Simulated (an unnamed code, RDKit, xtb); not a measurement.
**C5H10BNO: which of the isomers drawn lies lowest?**

A sample of isomers of C5H10BNO is drawn. Aim: find which of them has the lowest free energy at 298.15 K, then its properties. The sample is small against all isomers, and the most stable one of this formula need not be in it.

The funnel: GFN2-xTB relaxations, single points with a density functional, relaxations at B3LYP/def2-SVP, harmonic vibrations (at GFN2-xTB), and a last energy at a higher level. All values are calculated.

## Step 1: Candidates

Isomers were taken from a list of plausible structures; this is a sample, not all of them. That gives 14 candidates.

| label | SMILES | spin |
| --- | --- | --- |
| c144 | CB1CCN(C=O)C1 | singlet |
| c257 | C=CO[B@H-]([NH3+])C#CC | singlet |
| c312 | CB1NC(=O)C[C@@H]1C | singlet |
| c325 | C=CCO[BH2-][N+]#CC | singlet |
| c367 | C#C[B@H-](O)[NH2+]CC=C | singlet |
| c377 | C=CCB(C)NC=O | singlet |
| c495 | CB(C#N)OC(C)C | singlet |
| c601 | CC(=O)C#CC[BH2-][NH3+] | singlet |
| c602 | C=CC[B@H-](O)[N+]#CC | singlet |
| c706 | [BH3-][NH2+]Cc1ccco1 | singlet |
| c817 | CB(C)/N=C\CC=O | singlet |
| c873 | CB(C)/N=C/CC=O | singlet |
| c889 | C=C[B@H-]([N+]#CC)OC | singlet |
| c890 | N#C[BH2-][O+]1CCCC1 | singlet |

Candidates are built by distance geometry, with a force field where one applies, in up to four conformers (letters a to d).

## Step 2: Cheap relaxation of all starts

All 46 starts are relaxed the same way. One of them, c890c (taken from a list of plausible isomers, embedded by distance geometry and UFF), in full:

Input file start.xyz:

```xyz
18
c890c
C      0.655557    -2.858086     1.173770
C      0.823046     0.136959     1.550307
C      1.771618     1.234083     1.013691
C      1.913456     0.881734    -0.475947
C      1.069088    -0.389829    -0.596574
B     -0.416931    -1.784920     0.785240
N      1.453067    -3.604062     1.468255
O      0.181066    -0.400207     0.497555
H     -1.185485    -1.728687     1.648136
H     -1.016626    -2.242688    -0.176022
H      1.481783    -0.523839     2.147212
H      0.097265     0.603020     2.248896
H      1.226103     2.235354     1.043258
H      2.705812     1.263068     1.496518
H      2.969764     0.684355    -0.685155
H      1.490899     1.664110    -1.113062
H      0.505032    -0.397678    -1.564846
H      1.775122    -1.266265    -0.582082
```

Launch:

```console
xtb start.xyz --gfn 2 --opt
```

The program printed, shortened:

```text
* xtb version 6.7.1
[...]
          :  # basis functions                  42          :
[...]
          :  # electrons                        44          :
[...]
          :  Hamiltonian                  GFN2-xTB          :
[...]
          :  net charge                          0          :
          :  unpaired electrons                  0          :
[...]
   *** convergence criteria satisfied after 12 iterations ***
[...]
   *** GEOMETRY OPTIMIZATION CONVERGED AFTER 13 ITERATIONS ***
[...]
   *** convergence criteria satisfied after 3 iterations ***
[...]
         ::                     SUMMARY                     ::
         :::::::::::::::::::::::::::::::::::::::::::::::::::::
         :: total energy             -23.994978507537 Eh    ::
         :: gradient norm              0.000338071975 Eh/a0 ::
         :: HOMO-LUMO gap              5.018699717382 eV    ::
         ::.................................................::
         :: SCC energy               -24.314892045105 Eh    ::
         :: -> isotropic ES            0.050368673798 Eh    ::
         :: -> anisotropic ES          0.006881579956 Eh    ::
         :: -> anisotropic XC          0.021306567791 Eh    ::
         :: -> dispersion             -0.012529443228 Eh    ::
         :: repulsion energy           0.319913537568 Eh    ::
         :: add. restraining           0.000000000000 Eh    ::
         :: total charge              -0.000000000000 e     ::
         :::::::::::::::::::::::::::::::::::::::::::::::::::::
[...]
        22        2.0000           -0.3692954             -10.0490 (HOMO)
        23                         -0.1848616              -5.0303 (LUMO)
[...]
     #   Z          covCN         q      C6AA      α(0)
     1   6          1.812     0.012    30.862     8.977
     2   6          3.761     0.060    19.618     6.314
     3   6          3.813    -0.067    21.773     6.642
     4   6          3.813    -0.067    21.773     6.642
     5   6          3.761     0.060    19.619     6.314
     6   5          3.489     0.206    18.218     7.094
     7   7          0.911    -0.295    27.593     7.598
     8   8          2.419    -0.143    16.432     5.475
     9   1          0.932    -0.123     6.417     3.961
    10   1          0.933    -0.123     6.419     3.961
    11   1          0.924     0.060     2.197     2.318
    12   1          0.924     0.070     2.085     2.258
    13   1          0.925     0.054     2.271     2.357
    14   1          0.925     0.055     2.260     2.351
[...]
     #   Z sym  total        # sym  WBO       # sym  WBO       # sym  WBO
 ---------------------------------------------------------------------------
     1   6      3.857 --     7      2.875     6      0.947
     2   6      3.924 --     3      1.002    12      0.971    11      0.968
                             8      0.939
     3   6      3.994 --     2      1.002     4      1.000    13      0.982
                            14      0.980
     4   6      3.994 --     5      1.002     3      1.000    16      0.982
                            15      0.980
     5   6      3.924 --     4      1.002    17      0.971    18      0.968
                             8      0.938
     6   5      3.442 --     1      0.947    10      0.941     9      0.941
                             8      0.534
     7   7      2.989 --     1      2.875
     8   8      2.493 --     2      0.939     5      0.938     6      0.534
[...]
molecular dipole:
                 x           y           z       tot (Debye)
 q only:        0.575       2.225      -0.530
   full:        0.492       2.568      -0.631       6.837
molecular quadrupole (traceless):
[...]
          | TOTAL ENERGY              -23.994978507537 Eh   |
          | GRADIENT NORM               0.000338071975 Eh/α |
          | HOMO-LUMO GAP               5.018699717382 eV   |
           -------------------------------------------------
[...]
```

## Step 3: Distinct minima at GFN2-xTB

46 of the 46 relaxations converged; 7 ended on a minimum already found. 39 distinct structures remain, the lowest 22 here:

| label | start | SMILES after | spin | energy (kcal/mol) | note |
| --- | --- | --- | --- | --- | --- |
| c312b | drawn | CB1NC(=O)C[C@@H]1C | singlet | 0.0 |  |
| c312a | drawn | CB1NC(=O)C[C@@H]1C | singlet | 0.1 |  |
| c602b | drawn | C=CC/C(C)=N\BO | singlet | 17.7 | bonds changed |
| c144b | drawn | CB1CCN(C=O)C1 | singlet | 30.3 |  |
| c495b | drawn | CB(C#N)OC(C)C | singlet | 30.4 |  |
| c144a | drawn | CB1CCN(C=O)C1 | singlet | 31.0 |  |
| c495c | drawn | CB(C#N)OC(C)C | singlet | 31.4 |  |
| c495a | drawn | CB(C#N)OC(C)C | singlet | 31.4 |  |
| c377b | drawn | C=CCB(C)NC=O | singlet | 39.5 |  |
| c377a | drawn | C=CCB(C)NC=O | singlet | 40.0 |  |
| c706a | drawn | [BH3-][NH2+]Cc1ccco1 | singlet | 40.3 |  |
| c377d | drawn | C=CCB(C)NC=O | singlet | 42.6 |  |
| c377c | drawn | C=CCB(C)NC=O | singlet | 42.9 |  |
| c817d | drawn | CB(C)/N=C\CC=O | singlet | 45.5 |  |
| c817c | drawn | CB(C)/N=C\CC=O | singlet | 45.6 |  |
| c873d | drawn | CB(C)/N=C/CC=O | singlet | 45.8 |  |
| c817a | drawn | CB(C)/N=C\CC=O | singlet | 46.2 |  |
| c890c | drawn | N#C[BH2-][O+]1CCCC1 | singlet | 49.8 |  |
| c890a | drawn | N#C[BH2-][O+]1CCCC1 | singlet | 50.9 |  |
| c890b | drawn | N#C[BH2-][O+]1CCCC1 | singlet | 51.4 |  |
| c325b | drawn | C=CCO[BH2-][N+]#CC | singlet | 58.3 |  |
| c325c | drawn | C=CCO[BH2-][N+]#CC | singlet | 58.4 |  |

## Step 4: Second filter: single points

A choice of the minima (the low ones first, few conformers of a pattern, up to a cap) and the lowest that fell apart get a single point at r2SCAN-D4/def2-SVP on the tight-binding geometry, and one at HF/STO-3G for comparison. The lowest singlets are also tried as triplets at the same geometry (label ending in t). The first, c312b:

Input file input.yaml:

```yaml
crystal:
  periodic: [false, false, false]
  atoms:
    - {symbol: C, position_ang: [0.878250, 1.342934, -1.921386]}
    - {symbol: C, position_ang: [-1.249992, -1.018392, 0.243607]}
    - {symbol: C, position_ang: [-0.012104, -1.113177, 1.106584]}
    - {symbol: C, position_ang: [1.099958, -0.334738, 0.379762]}
    - {symbol: C, position_ang: [1.828145, 0.641983, 1.307951]}
    - {symbol: B, position_ang: [0.332143, 0.325078, -0.855418]}
    - {symbol: "N", position_ang: [-0.981267, -0.173559, -0.816986]}
    - {symbol: O, position_ang: [-2.311133, -1.561124, 0.423892]}
    - {symbol: H, position_ang: [0.224218, 1.457393, -2.782025]}
    - {symbol: H, position_ang: [1.863881, 1.060970, -2.284220]}
    - {symbol: H, position_ang: [0.992151, 2.327429, -1.470319]}
    - {symbol: H, position_ang: [-1.742791, 0.001931, -1.457787]}
    - {symbol: H, position_ang: [-0.244519, -0.667638, 2.075682]}
    - {symbol: H, position_ang: [0.229269, -2.161387, 1.282948]}
    - {symbol: H, position_ang: [1.847393, -1.047128, 0.013498]}
    - {symbol: H, position_ang: [2.279345, 0.116304, 2.147864]}
    - {symbol: H, position_ang: [1.137386, 1.386358, 1.698156]}
    - {symbol: H, position_ang: [2.614948, 1.159516, 0.765255]}
basis:
  gaussian:
    orbitals: def2-SVP
hamiltonian:
  xc: r2scan
  dispersion: d4
scf:
  lower_state_search: off
```

Launch:

```console
dft run input.yaml --threads 4 --pin off --max-ram 7830MiB --events-out events.jsonl --progress --plain --runs-dir runs
```

The program printed, shortened:

```text
Warning: RAYON_NUM_THREADS=4 ignored (pool sized by the plan → 4); use --threads N
Functional definition: r2SCAN
  name "r2SCAN"
[...]
1839 factors; their error is unknown
[...]
mean field -9551.08170713 eV, -350.9957787813 hartree, gradient 2.4e-6 eV, S^2 0.000000; 0 other end points of the search recorded, 0 dependent functions left out
reference -9551.08171830 eV, -350.9957791919 hartree; 30, 30 occupied and 132, 132 virtual orbitals, 1839 factors
Total energy: -9551.19774539 eV, -351.0000431088 hartree
Checks for a lower state left out: stability, starts, cluster_reference, orbital_swaps, neighbouring_geometries, increment
```

Wall time 2.6 s (4 threads of Arm Neoverse V2, shared host); peak memory 0.23 GiB.

Relative energies in kcal/mol, each column from its lowest structure that stays in one piece:

| label | SMILES | spin | GFN2-xTB | HF/STO-3G | r2SCAN-D4/def2-SVP |
| --- | --- | --- | --- | --- | --- |
| c312b | CB1NC(=O)C[C@@H]1C | singlet | 0.0 | 0.0 | 0.0 |
| c312a | CB1NC(=O)C[C@@H]1C | singlet | 0.1 | 0.4 | 0.5 |
| c602b | C=CC/C(C)=N\BO | singlet | 17.7 | 55.4 | 30.2 |
| c144b | CB1CCN(C=O)C1 | singlet | 30.3 | 49.8 | 42.5 |
| c312bt | CB1NC(=O)C[C@@H]1C | triplet | – | – | 105.1 |
| c602bt | C=CC/C(C)=N\BO | triplet | – | – | 123.1 |

## Step 5: Refinement at B3LYP/def2-SVP

3 candidates are relaxed at B3LYP/def2-SVP (chosen among the lowest in one piece, one conformer a pattern). The first, c312b:

Changes to input.yaml since step 4:

```diff
@@ -25,5 +25,6 @@
 hamiltonian:
-  xc: r2scan
-  dispersion: d4
+  xc: {name: B3LYP}
+relax:
+  f_tol: 0.006
 scf:
-  lower_state_search: off
+  lower_state_search: "off"
```

Launch:

```console
dft run input.yaml --threads 4 --pin off --max-ram 7830MiB --events-out events.jsonl --progress --plain --runs-dir runs
```

The program printed, shortened:

```text
Warning: RAYON_NUM_THREADS=4 ignored (pool sized by the plan → 4); use --threads N
[...]
Functional definition: B3LYP
  name "B3LYP"
[...]
1854 factors; integrals over basis functions are off by at most 2.9e-4 eV
[...]
mean field -9556.81713700 eV, -351.2065519415 hartree, gradient 2.3e-6 eV, S^2 0.000000; 0 other end points of the search recorded, 0 dependent functions left out
[...]
reference -9556.81740396 eV, -351.2065617522 hartree; 30, 30 occupied and 132, 132 virtual orbitals, 1854 factors
relax step   1: F+E_penalty+E_count = -9556.81713700 eV  Δ(F+E_penalty+E_count) = +0.000e0 eV  max|allowed force component| = 6.853e-1 eV/Å  Δτ_max = 0.0000 Å  (17 SCF iters, accepted)
[...]
relax step   4: F+E_penalty+E_count = -9556.88994451 eV  Δ(F+E_penalty+E_count) = -6.064e-4 eV  max|allowed force component| = 7.664e-2 eV/Å  Δτ_max = 0.0124 Å  (22 SCF iters, accepted)
[...]
Atom 9 at     1.850794     1.041862    -2.282084 Å, force     0.000047    -0.000704     0.000005 eV/Å
Atom 10 at     1.052912     2.333999    -1.393627 Å, force     0.000478    -0.000635    -0.000538 eV/Å
Atom 11 at    -1.744433    -0.078763    -1.532465 Å, force     0.000525     0.000586     0.000205 eV/Å
Atom 12 at    -0.350173    -0.581398     2.067203 Å, force    -0.000322    -0.000658    -0.000382 eV/Å
Atom 13 at     0.194504    -2.122638     1.409602 Å, force    -0.000097     0.000512     0.000008 eV/Å
Atom 14 at     1.780576    -1.046358    -0.035723 Å, force    -0.000353     0.000463    -0.000335 eV/Å
Atom 15 at     2.381097     0.112392     2.117786 Å, force     0.000103     0.000262     0.000072 eV/Å
Atom 16 at     1.240335     1.419537     1.737340 Å, force     0.000208     0.000024     0.000164 eV/Å
Atom 17 at     2.667541     1.160050     0.711815 Å, force    -0.000511    -0.000356    -0.000239 eV/Å
Dipole moment:     0.446154     0.354507    -0.194675 e Å
Checks for a lower state left out: stability, starts, cluster_reference, orbital_swaps, neighbouring_geometries, increment
```

Wall time 38 s (4 threads of Arm Neoverse V2, shared host); peak memory 0.49 GiB.

Energy change by step (eV): 0.0000, -0.0653, -0.0722, -0.0728, -0.0734, -0.0736, -0.0743, -0.0748, -0.0750, -0.0752, -0.0752, -0.0752, -0.0753.

After the run. Some bond lengths: C2–C3 1.527 Å, C3–C4 1.547 Å, C4–C5 1.535 Å, C1–B6 1.570 Å, C4–B6 1.598 Å, C2–N7 1.404 Å, B6–N7 1.423 Å, C2–O8 1.207 Å, C1–H9 1.101 Å, C1–H10 1.104 Å, C1–H11 1.106 Å, N7–H12 1.016 Å, C3–H13 1.105 Å, C3–H14 1.101 Å, C4–H15 1.109 Å, C5–H16 1.103 Å. Some angles: C2–C3–C4 107.3°, C3–C2–N7 107.6°, C3–C2–O8 127.8°, N7–C2–O8 124.6°, C3–C4–C5 115.0°, C3–C4–B6 102.9°, C5–C4–B6 116.8°, C1–B6–C4 128.0°, C1–B6–N7 125.2°, C4–B6–N7 106.7°.

## Step 6: After refinement

| label | spin | r2SCAN-D4/def2-SVP (kcal/mol) | B3LYP/def2-SVP, relaxed (kcal/mol) | time |
| --- | --- | --- | --- | --- |
| c312b | singlet | 0.0 | 0.0 | 38 s |
| c602b | singlet | 30.2 | 23.0 | 48 s |
| c144b | singlet | 42.5 | 42.0 | 43 s |

c312b: Some bond lengths: C2–C3 1.527 Å, C3–C4 1.547 Å, C4–C5 1.535 Å, C1–B6 1.570 Å, C4–B6 1.598 Å, C2–N7 1.404 Å, B6–N7 1.423 Å, C2–O8 1.207 Å, C1–H9 1.101 Å, C1–H10 1.104 Å, C1–H11 1.106 Å, N7–H12 1.016 Å, C3–H13 1.105 Å, C3–H14 1.101 Å, C4–H15 1.109 Å, C5–H16 1.103 Å. Some angles: C2–C3–C4 107.3°, C3–C2–N7 107.6°, C3–C2–O8 127.8°, N7–C2–O8 124.6°, C3–C4–C5 115.0°, C3–C4–B6 102.9°, C5–C4–B6 116.8°, C1–B6–C4 128.0°, C1–B6–N7 125.2°, C4–B6–N7 106.7°.

c602b: Some bond lengths: C1–C2 1.500 Å, C2–C3 1.336 Å, C1–C4 1.532 Å, C4–C5 1.515 Å, C4–N7 1.255 Å, B6–N7 1.392 Å, B6–O8 1.374 Å, C1–H9 1.105 Å, C1–H10 1.107 Å, C2–H11 1.097 Å, C3–H12 1.096 Å, C3–H13 1.094 Å, B6–H14 1.214 Å, O8–H15 0.963 Å, C5–H16 1.103 Å, C5–H17 1.098 Å. Some angles: C1–C2–C3 125.0°, C2–C1–C4 115.1°, C1–C4–C5 115.0°, C1–C4–N7 123.4°, C5–C4–N7 121.6°, C4–N7–B6 155.9°, N7–B6–O8 120.0°, C1–C2–H11 115.8°, C3–C2–H11 119.2°, C2–C1–H9 110.7°.

c144b: Some bond lengths: C2–C3 1.539 Å, C1–B6 1.564 Å, C2–B6 1.578 Å, C5–B6 1.586 Å, C3–N7 1.468 Å, C4–N7 1.358 Å, C5–N7 1.463 Å, C4–O8 1.216 Å, C1–H9 1.102 Å, C1–H10 1.101 Å, C1–H11 1.109 Å, C2–H12 1.111 Å, C2–H13 1.101 Å, C3–H14 1.100 Å, C3–H15 1.107 Å, C4–H16 1.120 Å. Some angles: C2–C3–N7 105.2°, C3–C2–B6 105.2°, C1–B6–C2 127.7°, C1–B6–C5 126.1°, C2–B6–C5 106.2°, B6–C5–N7 104.3°, C3–N7–C4 121.7°, C3–N7–C5 113.5°, C4–N7–C5 124.9°, N7–C4–O8 125.3°.

## Step 7: Vibrations and thermal terms

The lowest few in one piece go on as finalists. In this search the thermal terms come from GFN2-xTB at its own nearest minimum. The first, c312b:

Input file start.xyz:

```xyz
18
c312b
C      0.869811     1.363977    -1.891629
C     -1.272146    -1.083926     0.214494
C     -0.050525    -1.085701     1.131274
C      1.073480    -0.312474     0.402080
C      1.883506     0.642970     1.288514
B      0.312236     0.334161    -0.845195
N     -0.999742    -0.215626    -0.854426
O     -2.306184    -1.689811     0.359315
H      0.201692     1.550499    -2.747216
H      1.850794     1.041862    -2.282084
H      1.052912     2.333999    -1.393627
H     -1.744433    -0.078763    -1.532465
H     -0.350173    -0.581398     2.067203
H      0.194504    -2.122638     1.409602
H      1.780576    -1.046358    -0.035723
H      2.381097     0.112392     2.117786
H      1.240335     1.419537     1.737340
H      2.667541     1.160050     0.711815
```

Launch:

```console
xtb start.xyz --gfn 2 --ohess tight
```

The program printed, shortened:

```text
* xtb version 6.7.1
[...]
          :  # basis functions                  42          :
[...]
          :  # electrons                        44          :
[...]
          :  Hamiltonian                  GFN2-xTB          :
[...]
          :  net charge                          0          :
          :  unpaired electrons                  0          :
[...]
   *** convergence criteria satisfied after 12 iterations ***
[...]
   *** GEOMETRY OPTIMIZATION CONVERGED AFTER 14 ITERATIONS ***
[...]
   *** convergence criteria satisfied after 3 iterations ***
[...]
         ::                     SUMMARY                     ::
         :::::::::::::::::::::::::::::::::::::::::::::::::::::
         :: total energy             -24.074291210008 Eh    ::
         :: gradient norm              0.000167656187 Eh/a0 ::
         :: HOMO-LUMO gap              4.235823686845 eV    ::
         ::.................................................::
         :: SCC energy               -24.386017574392 Eh    ::
         :: -> isotropic ES            0.058913790877 Eh    ::
         :: -> anisotropic ES          0.004284445021 Eh    ::
         :: -> anisotropic XC          0.008222318773 Eh    ::
         :: -> dispersion             -0.011569931954 Eh    ::
         :: repulsion energy           0.311726364384 Eh    ::
         :: add. restraining           0.000000000000 Eh    ::
         :: total charge               0.000000000000 e     ::
         :::::::::::::::::::::::::::::::::::::::::::::::::::::
[...]
        22        2.0000           -0.3954830             -10.7616 (HOMO)
        23                         -0.2398195              -6.5258 (LUMO)
[...]
molecular dipole:
                 x           y           z       tot (Debye)
 q only:        1.051       0.739      -0.400
   full:        1.052       0.778      -0.441       3.510
molecular quadrupole (traceless):
[...]
          | TOTAL ENERGY              -24.074291210011 Eh   |
          | TOTAL ENTHALPY            -23.915417519229 Eh   |
          | TOTAL FREE ENERGY         -23.959099217413 Eh   |
          | GRADIENT NORM               0.000167396631 Eh/α |
[...]
```

## Step 8: Zero-point energy and free-energy terms

As xtb prints them, at 298.15 K, with its own treatment of low modes:

| label | SMILES | spin | lowest mode (cm⁻¹) | zero-point (kcal/mol) | G − E (kcal/mol) |
| --- | --- | --- | --- | --- | --- |
| c312b | CB1NC(=O)C[C@@H]1C | singlet | 48 | 93.5 | 72.3 |
| c602b | C=CC/C(C)=N\BO | singlet | 19 | 90.1 | 67.6 |
| c144b | CB1CCN(C=O)C1 | singlet | 47 | 91.8 | 70.5 |

## Step 9: Energies at the top level

Each finalist gets a single point at CCSD(T)/def2-SVP + MP2/def2-TZVPP - MP2/def2-SVP.

c312b, CCSD(T)/def2-SVP:

Input file input.yaml:

```yaml
crystal:
  periodic: [false, false, false]
  atoms:
    - {symbol: C, position_ang: [0.869811, 1.363977, -1.891629]}
    - {symbol: C, position_ang: [-1.272146, -1.083926, 0.214494]}
    - {symbol: C, position_ang: [-0.050525, -1.085701, 1.131274]}
    - {symbol: C, position_ang: [1.073480, -0.312474, 0.402080]}
    - {symbol: C, position_ang: [1.883506, 0.642970, 1.288514]}
    - {symbol: B, position_ang: [0.312236, 0.334161, -0.845195]}
    - {symbol: N, position_ang: [-0.999742, -0.215626, -0.854426]}
    - {symbol: O, position_ang: [-2.306184, -1.689811, 0.359315]}
    - {symbol: H, position_ang: [0.201692, 1.550499, -2.747216]}
    - {symbol: H, position_ang: [1.850794, 1.041862, -2.282084]}
    - {symbol: H, position_ang: [1.052912, 2.333999, -1.393627]}
    - {symbol: H, position_ang: [-1.744433, -0.078763, -1.532465]}
    - {symbol: H, position_ang: [-0.350173, -0.581398, 2.067203]}
    - {symbol: H, position_ang: [0.194504, -2.122638, 1.409602]}
    - {symbol: H, position_ang: [1.780576, -1.046358, -0.035723]}
    - {symbol: H, position_ang: [2.381097, 0.112392, 2.117786]}
    - {symbol: H, position_ang: [1.240335, 1.419537, 1.737340]}
    - {symbol: H, position_ang: [2.667541, 1.160050, 0.711815]}
basis:
  gaussian: {orbitals: def2-SVP}
total_charge: 0
correlation: {method: ccsd_t, frozen_orbitals: {"N": 1, H: 0, O: 1, B: 1, C: 1}}
```

Launch:

```console
dft run input.yaml --threads 4 --pin off --max-ram 7830MiB --events-out events.jsonl --progress --plain --runs-dir runs
```

The program printed, shortened:

```text
Warning: RAYON_NUM_THREADS=4 ignored (pool sized by the plan → 4); use --threads N
Functional definition: HF
  name "HF"
[...]
1667 factors; integrals over basis functions are off by at most 1.3e-3 eV
[...]
mean field -9496.45566288 eV, -348.9883086819 hartree, gradient 5.2e-6 eV, S^2 0.000000; 0 other end points of the search recorded, 0 dependent functions left out
8 core orbitals not correlated: weight in the atoms' cores, before any rotation towards them, 1.000 or more for the frozen orbitals, at most 0.000 for the correlated occupied ones
reference -9496.45566288 eV, -348.9883086819 hartree; 22, 22 occupied and 132, 132 virtual orbitals, 1667 factors
second order -30.28475388 eV of doubles, -0.00000000 eV of singles
cycle   1  -31.16338625 eV  change   -8.8e-1 eV  update   1.3e-1
[...]
cycle  10  -32.15819405 eV  change   -1.9e-5 eV  update   2.0e-5
perturbative correction -1.08591588 eV, -0.0399066725 hartree
Total energy: -9529.69977281 eV, -350.2100071883 hartree
```

It took 63 s on 4 threads of Arm Neoverse V2, shared host; peak memory 1.9 GiB.

[end of part 1 of 2]
